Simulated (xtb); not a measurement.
# C4H6AlBr (SMILES C=[CH][Al]([Br])[CH]=C) at GFN-FF

Aim: energy and forces of C4H6AlBr. 

The calculation is run with xtb 6.7.1.

14 further runs of the same task are left out: 14 set aside as unsound or not needed.

**1. The molecule**

The species is C4H6AlBr (12 atoms), meant as a singlet with charge 0. As SMILES, `C=[CH][Al]([Br])[CH]=C`. Geometry: a GFN2-xTB relaxation, a rough one for these elements and not checked as a minimum. This is one conformer, not always the lowest.

Bond lengths: C1–C2 1.335 Å, C2–Al3 1.977 Å, Al3–Br4 2.266 Å, Al3–C5 1.974 Å, C5–C6 1.334 Å, C1–H7 1.084 Å, C1–H8 1.083 Å, C2–H9 1.091 Å, C5–H10 1.094 Å, C6–H11 1.082 Å, C6–H12 1.083 Å. Some angles: C1–C2–Al3 120.1°, C2–Al3–Br4 116.7°, C2–Al3–C5 125.7°, Br4–Al3–C5 117.7°, Al3–C5–C6 119.8°, C1–C2–H9 117.2°, Al3–C2–H9 122.6°, C2–C1–H7 121.5°, C2–C1–H8 123.3°, Al3–C5–H10 123.1°.

**2. Energy and gradient at GFN-FF**

struc.tmol reads:

```
$coord
     -0.284554959846     -4.997059483132      0.766813066851  c
      0.231604833834     -2.556421501394      1.140468613473  c
     -0.705793810286     -0.024774309494     -1.443070457809  al
     -2.634448293080     -1.501255125186     -4.968638002217  br
     -0.108149026112      3.650270571372     -1.203831130432  c
      1.013951449429      4.605186976668      0.841362762467  c
     -1.215660815972     -5.646652838472     -0.938475788012  h
      0.184172708106     -6.464771969606      2.113620875871  h
      1.170212902675     -2.049842619165      2.904187800109  h
     -0.658626246216      4.981412550820     -2.686869295777  h
      1.610141144487      3.404322716252      2.384248554179  h
      1.397150112981      6.599603928598      1.090183001297  h
$end
```

Run with:

```bash
xtb struc.tmol --grad --gfnff -c 0 > run.log 2> xtb.err
```

Log:

```text
* xtb version 6.7.1
   ID    Z sym.   atoms
    1    6 c      1, 2, 5, 6
    2   13 al     3
    3   35 br     4
    4    1 h      7-12

           -------------------------------------------------
          |                Calculation Setup                |
           -------------------------------------------------

          program call               : xtb struc.tmol --grad --gfnff -c 0
          coordinate file            : struc.tmol
          omp threads                :                     1

          ==================== Thresholds ====================
          CN  :   150.00000
          rep :   500.00000
          disp:  2500.00000
          HB1 :   250.00000
          HB2 :   450.00000

          Pauling EN used:
          Z : 1  EN :  2.20
          Z : 6  EN :  2.55
          Z :13  EN :  1.61
          Z :35  EN :  2.96
          electric field strengths (au): 0.000

           -------------------------------------------------
          |           Force Field Initialization            |
           -------------------------------------------------

          distances ...
          ----------------------------------------
          generating topology and atomic info file ...
          pair mat ...
          computing topology distances matrix with Floyd-Warshall algo ...
          making topology EEQ charges ...
          #fragments for EEQ constrain: 1
          ----------------------------------------
          generating topology and atomic info file ...
          pair mat ...
          computing topology distances matrix with Floyd-Warshall algo ...
          making topology EEQ charges ...
          #fragments for EEQ constrain: 1
          rings ...
          # BATM   56
          # H in HB   6

  atom   neighbors  erfCN metchar sp-hybrid imet pi  qest     coordinates
    1  c       3    2.83   0.00         2    0    1  -0.056   -0.284555   -4.997059    0.766813
    2  c       3    2.78   0.00         2    0    1  -0.053    0.231605   -2.556422    1.140469
    3  al      3    2.86   0.15         2    1    0   0.128   -0.705794   -0.024774   -1.443070
    4  br      1    0.98   0.00         0    0    0  -0.140   -2.634448   -1.501255   -4.968638
    5  c       3    2.78   0.00         2    0    1  -0.053   -0.108149    3.650271   -1.203831
    6  c       3    2.83   0.00         2    0    1  -0.056    1.013951    4.605187    0.841363
    7  h       1    0.97   0.00         0    0    0   0.039   -1.215661   -5.646653   -0.938476
    8  h       1    0.97   0.00         0    0    0   0.039    0.184173   -6.464772    2.113621
    9  h       1    0.97   0.00         0    0    0   0.038    1.170213   -2.049843    2.904188
   10  h       1    0.97   0.00         0    0    0   0.038   -0.658626    4.981413   -2.686869
   11  h       1    0.97   0.00         0    0    0   0.039    1.610141    3.404323    2.384249
   12  h       1    0.97   0.00         0    0    0   0.039    1.397150    6.599604    1.090183

          #atoms :   12
          #bonds :   11
          #angl  :   15
          #tors  :   20
          #nmol  :   1
          #optfrag :   1
           -------------------------------------------------
          |                   G F N - F F                   |
          |          A general generic force-field          |
          |                  Version 1.0.3                  |
           -------------------------------------------------
          Number of HB bonds (bound hydrogen)     252
          Number of HB bonds (unbound hydrogen)   108
          Number of XB bonds                      0

 E+G (total)                   0 d,  0 h,  0 min,  0.001 sec
 distance/D3 list               ...        0 min,  0.000 sec (  0.431%)
 non bonded repulsion           ...        0 min,  0.000 sec ( 11.485%)
 dCN                            ...        0 min,  0.000 sec (  2.762%)
 EEQ energy and q               ...        0 min,  0.000 sec (  7.993%)
 D3                             ...        0 min,  0.000 sec (  6.917%)
 EEQ gradient                   ...        0 min,  0.000 sec (  1.319%)
 bonds                          ...        0 min,  0.000 sec (  6.376%)
 bend and torsion               ...        0 min,  0.000 sec ( 13.776%)
 bonded ATM                     ...        0 min,  0.000 sec (  9.511%)
 HB/XB (incl list setup)        ...        0 min,  0.000 sec ( 34.735%)

         :::::::::::::::::::::::::::::::::::::::::::::::::::::
         ::                     SUMMARY                     ::
         :::::::::::::::::::::::::::::::::::::::::::::::::::::
         :: total energy              -1.842290095557 Eh    ::
         :: gradient norm              0.051548970261 Eh/a0 ::
         ::.................................................::
         :: bond energy               -1.915009330578 Eh    ::
         :: angle energy               0.001216406055 Eh    ::
         :: torsion energy             0.000300343125 Eh    ::
         :: repulsion energy           0.089782967856 Eh    ::
         :: electrostat energy        -0.012067600321 Eh    ::
         :: dispersion energy         -0.006247580765 Eh    ::
         :: HB energy                 -0.000045219467 Eh    ::
         :: XB energy                  0.000000000000 Eh    ::
         :: bonded atm energy         -0.000220081463 Eh    ::
         :: external energy            0.000000000000 Eh    ::
         :: add. restraining           0.000000000000 Eh    ::
         :: total charge              -0.000000000000 e     ::
         :::::::::::::::::::::::::::::::::::::::::::::::::::::

           -------------------------------------------------
          |                Property Printout                |
           -------------------------------------------------

molecular dipole:
                 x           y           z       tot (Debye)
 q only:        0.333       0.177       0.632       1.871

           -------------------------------------------------
          | TOTAL ENERGY               -1.842290095557 Eh   |
          | GRADIENT NORM               0.051548970261 Eh/α |
           -------------------------------------------------
########################################################################
[WARNING] Runtime exception occurred
-1- gfnff_setup: Could not read topology file.
########################################################################

------------------------------------------------------------------------
------------------------------------------------------------------------
 total:
 * wall-time:     0 d,  0 h,  0 min,  0.008 sec
 *  cpu-time:     0 d,  0 h,  0 min,  0.008 sec
 * ratio c/w:     1.000 speedup
 SCF:
 * wall-time:     0 d,  0 h,  0 min,  0.001 sec
 *  cpu-time:     0 d,  0 h,  0 min,  0.001 sec
 * ratio c/w:     0.998 speedup
```

Standard error:

```text
normal termination of xtb
```

Run time: 0.069 s. Hardware: 1 thread of AMD EPYC, shared host.

**3. Summary of results**

Level: GFN-FF.

| quantity | value |
| --- | --- |
| steric energy (arbitrary zero) | -1.84229 Eh |
| dipole moment (from atomic charges) | 1.87 D |
| dispersion energy | -16.40 kJ/mol |
| largest force on an atom | 1.358 eV/Å |

The largest force is 1.36 eV/Å: the shape isn't a stationary point for this species at this level.
